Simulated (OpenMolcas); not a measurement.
# A workflow on TiO2 (titanium dioxide)

We compute a single-point energy (HF/ANO-L-MB), then a single-point energy (CASSCF(2,5)/ANO-L-VQZP), then the energy (CASPT2(2,5)/ANO-L-VQZP) of TiO2 (titanium dioxide). 

Program for the calculation: OpenMolcas 26.06.

**1. The system as given**

TiO2 has 3 atoms, charge 0, and is taken as a singlet. As SMILES, `[O]=[Ti]=[O]`. Geometry: relaxed at PBE0-D4/def2-TZVP.

Bond lengths: O1–Ti2 1.628 Å, Ti2–O3 1.628 Å. Angles: O1–Ti2–O3 111.8°.

**2. The energy at HF/ANO-L-MB (run 1)**

step1.inp reads:

```
* O2Ti Hartree-Fock
>>> EXPORT MOLCAS_PRINT=2

&GATEWAY
  Coord
  3
  angstrom
  O        0.921000       0.928800       0.444600
  Ti       0.135000      -0.492000       0.331600
  O       -1.056100      -0.436800      -0.776200
  Basis
  ANO-L-MB
  Group
  NoSym

&SEWARD

&SCF
  PrOrbitals
  0
```

The run is started by

```sh
export MOLCAS_MEM=1860
pymolcas step1.inp > step1.log
```

What it wrote:

```text
--- Start Module: gateway ---
[...]
--- Stop Module: gateway /rc=_RC_ALL_IS_WELL_ ---
--- Start Module: seward ---
[...]
      Basis functions           28
--- Stop Module: seward /rc=_RC_ALL_IS_WELL_ ---
[...]
--- Start Module: scf ---
[...]
       Convergence after  17 Iterations
[...]
::    Total SCF energy                               -998.0342107558
[...]
      Total spin, S                                     0.0000000000
[...]
      Total electronic charge=   38.000000
      Total            charge=   -0.000000
[...]
      Dipole Moment (debye):
      Origin of the operator (angstrom)=    0.0539   -0.1967    0.1325
                   X=  1.6695E+00               Y= -6.0835E+00               Z=  4.1001E+00           Total=  7.5238E+00
      Quadrupole Moment (debye*angstrom):
[...]
--- Stop Module: scf /rc=_RC_ALL_IS_WELL_ ---
[...]
```

Run time: 2.9 s. Hardware: 1 thread of Arm Neoverse V1, shared host; peak memory 0.37 GiB.

**3. A single-point energy at CASSCF(2,5)/ANO-L-VQZP (RICD fitting) (run 2)**

step2.input reads:

```
>>> EXPORT MOLCAS_PRINT=2

&GATEWAY
 COORD
 3
 angstrom
 O        0.921000       0.928800       0.444600
 Ti       0.135000      -0.492000       0.331600
 O       -1.056100      -0.436800      -0.776200
 BASIS=ANO-L-MB
 GROUP=NoSym

&SEWARD

&RASSCF
 FILEORB=$CurrDir/step1.ScfOrb
 ALTER=3
 1 16 19
 1 20 24
 1 23 26
 SPIN=1
 NACTEL=2 0 0
 INACTIVE=18
 RAS2=5
 ORBLISTING=Nothing
>>> COPY $Project.RunFile RUNFIL1
>>> COPY $Project.RasOrb INPORB

&GATEWAY
 COORD
 3
 angstrom
 O        0.921000       0.928800       0.444600
 Ti       0.135000      -0.492000       0.331600
 O       -1.056100      -0.436800      -0.776200
 BASIS=ANO-L-VQZP
 GROUP=NoSym
 RICD

&SEWARD
>>> COPY $Project.RunFile RUNFIL2

&EXPBAS

&RASSCF
 FILEORB=$Project.ExpOrb
 SPIN=1
 NACTEL=2 0 0
 INACTIVE=18
 RAS2=5
 ORBLISTING=Nothing
 ORBAPPEAR=Compact
```

The run is started by

```sh
export MOLCAS_MEM=1860
pymolcas step2.input > step2.log
```

What it wrote:

```text
--- Start Module: gateway ---
[...]
      Basis functions           28
[...]
      Number of active orbitals                  5
[...]
      Spin quantum number                      0.0
[...]
      Active orbitals                            5
[...]
      Number of CSFs                            15
[...]
      Number of root(s) required                 1
[...]
      Convergence after 46 iterations
[...]
      printout of CI-coefficients larger than  0.05 for root  1
      energy=    -998.080782
      conf/sym  11111     Coeff  Weight
             1  20000  -0.95797 0.91771
             3  02000   0.28607 0.08184
      Natural orbitals and occupation numbers for root  1
      sym 1:   1.835420   0.163674   0.000026   0.000816   0.000064
      ************************************************************************************************************************
      *                                                    Final results                                                     *
[...]
::    RASSCF root number  1 Total energy:   -998.08078175
[...]
      Basis functions          176
[...]
      Convergence after 60 iterations
[...]
      Natural orbitals and occupation numbers for root  1
      sym 1:   1.907813   0.088243   0.001359   0.001847   0.000737
      ************************************************************************************************************************
      *                                                    Final results                                                     *
[...]
::    RASSCF root number  1 Total energy:   -998.22967580
[...]
      Dipole Moment (debye):
      Origin of the operator (angstrom)=    0.0539   -0.1967    0.1325
                   X=  1.1618E+00               Y= -6.6840E+00               Z=  3.8920E+00           Total=  7.8214E+00
      Quadrupole Moment (debye*angstrom):
[...]
```

It took 2.8 min on 1 thread of Arm Neoverse V1, shared host; peak memory 0.37 GiB.

**4. The energy at CASPT2(2,5)/ANO-L-VQZP (RICD fitting, ipea shift 0.25 Eh, pt2 variant SS) (run 3)**

step3.inp reads:

```
>>> EXPORT MOLCAS_PRINT=2

&GATEWAY
  Coord
  3
  angstrom
  O        0.921000       0.928800       0.444600
  Ti       0.135000      -0.492000       0.331600
  O       -1.056100      -0.436800      -0.776200
  Basis=ANO-L-VQZP
  Group=NoSym
  RICD

&SEWARD

&RASSCF
  FileOrb=$CurrDir/step2.RasOrb
  Spin=1
  Nactel=2 0 0
  Inactive=18
  Ras2=5
  OrbListing=Nothing
  OrbAppear=Compact

&CASPT2
  Imaginary=0.2
```

The run is started by

```sh
export MOLCAS_MEM=1860
pymolcas step3.inp > step3.log
```

What it wrote:

```text
--- Start Module: gateway ---
[...]
--- Stop Module: gateway /rc=_RC_ALL_IS_WELL_ ---
[...]
      Basis functions          176
[...]
--- Start Module: rasscf ---
[...]
      Number of active orbitals                  5
[...]
      Spin quantum number                      0.0
[...]
      Active orbitals                            5
[...]
      Number of CSFs                            15
[...]
      Number of root(s) required                 1
[...]
      Convergence after  4 iterations
[...]
      printout of CI-coefficients larger than  0.05 for root  1
      energy=    -998.229676
      conf/sym  11111     Coeff  Weight
             1  20000  -0.97669 0.95392
             3  02000   0.21001 0.04411
      Natural orbitals and occupation numbers for root  1
      sym 1:   1.907847   0.088210   0.001359   0.001846   0.000737
      ************************************************************************************************************************
      *                                                    Final results                                                     *
[...]
::    RASSCF root number  1 Total energy:   -998.22967581
[...]
      Total electronic charge=   38.000000
      Total            charge=   -0.000000
[...]
      Dipole Moment (debye):
      Origin of the operator (angstrom)=    0.0539   -0.1967    0.1325
                   X=  1.1620E+00               Y= -6.6839E+00               Z=  3.8922E+00           Total=  7.8214E+00
      Quadrupole Moment (debye*angstrom):
[...]
--- Stop Module: rasscf /rc=_RC_ALL_IS_WELL_ ---
[...]
--- Start Module: caspt2 ---
[...]
      E2 (Variational):          -0.9084569394
      Total energy:            -999.1381327492
[...]
      Reference weight:           0.78753
[...]
::    CASPT2 Root  1     Total energy:   -999.13813275
[...]
--- Stop Module: caspt2 /rc=_RC_ALL_IS_WELL_ ---
[...]
```

Wall time 56 s (1 thread of Arm Neoverse V1, shared host); peak memory 0.67 GiB.

**5. Summary of results**

| quantity | value |
| --- | --- |
| run 1, HF/ANO-L-MB: total energy | -998.03421 Eh |
| run 1, HF/ANO-L-MB: dipole moment | 7.52 D |
| run 1, HF/ANO-L-MB: HOMO energy | -10.89 eV |
| run 1, HF/ANO-L-MB: LUMO energy | -0.68 eV |
| run 1, HF/ANO-L-MB: HOMO–LUMO gap | 10.21 eV |
| run 2, CASSCF(2,5)/ANO-L-VQZP | no result (a known fault or a wrong state: its values are left out) |
| run 3, CASPT2(2,5)/ANO-L-VQZP | no result (a known fault or a wrong state: its values are left out) |

**Reading.** 2 of the 3 runs ended normally but are set aside, since settings or state are in doubt.
